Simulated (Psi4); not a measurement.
# [SiF3]− (SMILES F[Si-](F)F) at B2PLYP/aug-cc-pVDZ (density fitting for correlation)

What is the vertical singlet–triplet gap of [SiF3]− at B2PLYP/aug-cc-pVDZ (density fitting for correlation)? 

The calculation is run with Psi4 1.11.

### Step 1. Starting point

[SiF3]− has 4 atoms, charge -1, and is taken as a singlet. SMILES: `F[Si-](F)F`. The shape is that of a GFN2-xTB optimisation.

Bond lengths: Si1–F2 1.693 Å, Si1–F3 1.696 Å, Si1–F4 1.697 Å. Angles: F2–Si1–F3 93.7°, F2–Si1–F4 93.6°, F3–Si1–F4 93.7°.

### Step 2. The energy at B2PLYP/aug-cc-pVDZ (density fitting for correlation)

calc.dat

```
memory 1.6 GB

molecule mol {
  -1 1
  Si
  F 1 r2
  F 1 r3 2 a3
  F 1 r4 2 a4 3 d4

  r2 = 1.693461
  r3 = 1.695855
  a3 = 93.73622
  r4 = 1.696936
  a4 = 93.64187
  d4 = 93.9837
  symmetry c1
}

set {
  basis                aug-cc-pVDZ
  puream               true
  e_convergence        1e-09
  d_convergence        1e-08
  scf_type             pk
  dft_radial_points    99
  dft_spherical_points 590
  num_frozen_docc      8
}

energy("b2plyp")
```

Launch:

```bash
$ psi4 -n 1 calc.dat calc.out
```

calc.out:

```text
[...]
  Running in c1 symmetry.
[...]
  Nuclear repulsion =  169.961183804662738
[...]
  Multiplicity = 1
[...]
  Nalpha       = 21
  Nbeta        = 21
[...]
    Number of basis functions: 96
[...]
   @RKS iter   1:  -588.57313640106554   -9.01603e-01   6.90761e-03 ADIIS/DIIS
[...]
   @RKS iter  10:  -588.73198501333729   -8.98126e-12   7.25460e-09 DIIS
[...]
    Orbital Energies [Eh]
    ---------------------
    Doubly Occupied:
       1A    -67.113861     2A    -25.139904     3A    -25.139507
       4A    -25.139199     5A     -5.485506     6A     -3.739613
       7A     -3.739599     8A     -3.735415     9A     -1.137433
      10A     -1.107690    11A     -1.107043    12A     -0.436651
      13A     -0.351828    14A     -0.351594    15A     -0.329290
      16A     -0.305619    17A     -0.305519    18A     -0.271913
      19A     -0.271601    20A     -0.263279    21A     -0.080092
[...]
  @RKS Final Energy:  -588.73198501333729
   => Energetics <=
    Nuclear Repulsion Energy =            169.9611838046627383
    One-Electron Energy =               -1168.2472590280369786
    Two-Electron Energy =                 434.7038907141794652
    DFT Exchange-Correlation Energy =     -25.1498005041424904
    Empirical Dispersion Energy =           0.0000000000000000
    VV10 Nonlocal Energy =                  0.0000000000000000
    Total Energy =                       -588.7319850133372938
[...]
 Multipole Moments:
 ------------------------------------------------------------------------------------
     Multipole            Electronic (a.u.)      Nuclear  (a.u.)        Total (a.u.)
 ------------------------------------------------------------------------------------
 L = 1.  Multiply by 2.5417464519 to convert [e a0] to [Debye]
 Dipole X            :          0.6145918           -0.5329641            0.0816277
 Dipole Y            :          0.5761531           -0.4967418            0.0794113
 Dipole Z            :          0.5447973           -0.4653734            0.0794240
 Magnitude           :                                                    0.1388431
[...]
```

Run time: 17 s. Hardware: 1 thread of Intel Xeon Platinum 8259CL at 2.50GHz (Skylake/Cascade Lake), shared host; peak memory 0.73 GiB.

### Step 3. The triplet

input.json

```json
{
  "schema_name": "qcschema_input",
  "schema_version": 1,
  "molecule": {
    "schema_name": "qcschema_molecule",
    "schema_version": 2,
    "symbols": ["Si", "F", "F", "F"],
    "geometry": [-0.00844708, 0.01090372, 1.29455688, 2.69911472, -0.05850592, -0.40997608, -1.29882766, 2.36263009, -0.4588444, -1.39183998, -2.31502789, -0.4257553],
    "molecular_charge": -1,
    "molecular_multiplicity": 3,
    "fix_symmetry": "c1"
  },
  "driver": "energy",
  "model": {
    "method": "b2plyp",
    "basis": "aug-cc-pVDZ"
  },
  "keywords": {
    "reference": "uks",
    "puream": true,
    "e_convergence": 1e-09,
    "d_convergence": 1e-08,
    "scf_type": "pk",
    "dft_radial_points": 99,
    "dft_spherical_points": 590,
    "num_frozen_docc": 8,
    "maxiter": 200
  }
}
```

Launch:

```bash
$ psi4 --qcschema input.json -n 1 --memory 1600MB
```

stdout:

```text
[...]
  Running in c1 symmetry.
[...]
  Nuclear repulsion =  169.961164019068690
[...]
  Multiplicity = 3
[...]
  Nalpha       = 22
  Nbeta        = 20
[...]
    Number of basis functions: 96
[...]
   @UKS iter   1:  -588.41664812383124   -7.45115e-01   6.87276e-03 ADIIS/DIIS
[...]
   @UKS iter  36:  -588.58806131292454    3.74257e-10   4.77533e-09 DIIS
[...]
   @S^2 Observed:                2.002572173E+00
[...]
    Orbital Energies [Eh]
    ---------------------
    Alpha Occupied:
       1A    -67.237471     2A    -25.199047     3A    -25.198374
       4A    -25.195410     5A     -5.602955     6A     -3.858583
       7A     -3.856529     8A     -3.856237     9A     -1.195037
      10A     -1.165424    11A     -1.163568    12A     -0.502746
      13A     -0.410559    14A     -0.409672    15A     -0.390408
      16A     -0.361158    17A     -0.360454    18A     -0.324542
      19A     -0.323804    20A     -0.316013    21A     -0.218667
      22A      0.052407
    Alpha Virtual:
      23A      0.139883    24A      0.144878    25A      0.168622
[...]
  @UKS Final Energy:  -588.58806131292454
   => Energetics <=
    Nuclear Repulsion Energy =            169.9611640190686899
    One-Electron Energy =               -1165.3086064994688513
    Two-Electron Energy =                 431.8461652517774496
    DFT Exchange-Correlation Energy =     -25.0867840843018293
    Empirical Dispersion Energy =           0.0000000000000000
    VV10 Nonlocal Energy =                  0.0000000000000000
    Total Energy =                       -588.5880613129245376
[...]
 Multipole Moments:
 ------------------------------------------------------------------------------------
     Multipole            Electronic (a.u.)      Nuclear  (a.u.)        Total (a.u.)
 ------------------------------------------------------------------------------------
 L = 1.  Multiply by 2.5417464519 to convert [e a0] to [Debye]
 Dipole X            :         -0.1360599           -0.0056406           -0.1417005
 Dipole Y            :         -0.1896764            0.0072811           -0.1823953
 Dipole Z            :         -1.2410685            0.8644599           -0.3766086
 Magnitude           :                                                    0.4417931
[...]
```

The result, in JSON:

```text
{
 "driver": "energy",
 "model": {
  "method": "b2plyp",
  "basis": "aug-cc-pVDZ"
 },
 "success": true,
 "return_result": -588.8198322808436,
 "properties": {
  "calcinfo_nbasis": 96,
  "calcinfo_nmo": 96,
  "calcinfo_nalpha": 22,
  "calcinfo_nbeta": 20,
  "calcinfo_natom": 4,
  "nuclear_repulsion_energy": 169.9611640190687,
  "return_energy": -588.8198322808436,
  "scf_one_electron_energy": -1165.3086064994689,
  "scf_two_electron_energy": 431.84616525177745,
  "scf_xc_energy": -25.08678408430183,
  "scf_dipole_moment": [-0.14170050485428431, -0.18239532553693216, -0.37660857110733037],
  "scf_total_energy": -588.5880613129245,
  "scf_iterations": 36
 }
}
```

Wall time 58 s (1 thread of Intel Xeon Platinum 8259CL at 2.50GHz (Skylake/Cascade Lake), shared host); peak memory 0.73 GiB.

### Step 4. Results

At B2PLYP/aug-cc-pVDZ (density fitting for correlation), 8 core orbitals frozen:

| quantity | value |
| --- | --- |
| singlet: total energy | -588.96797 Eh |
| singlet: HOMO energy (SCF part's orbitals) | -2.18 eV |
| singlet: LUMO energy (SCF part's orbitals) | 4.39 eV |
| singlet: HOMO–LUMO gap (to an unbound level, set by the basis) | 6.57 eV |
| triplet: total energy | -588.81983 Eh |
| triplet: HOMO energy (SCF part's orbitals) (highest over α and β) | 1.43 eV |
| triplet: ⟨S²⟩ | 2.003 |
| vertical energy of the triplet above the singlet | 4.031 eV |

At this shape the triplet lies 4.03 eV (93 kcal/mol) above the singlet. For an anion a state so high probably lies above electron detachment. The HOMO (triplet) lies at positive energy, 1.43 eV; only total energies tell whether the electron is bound.
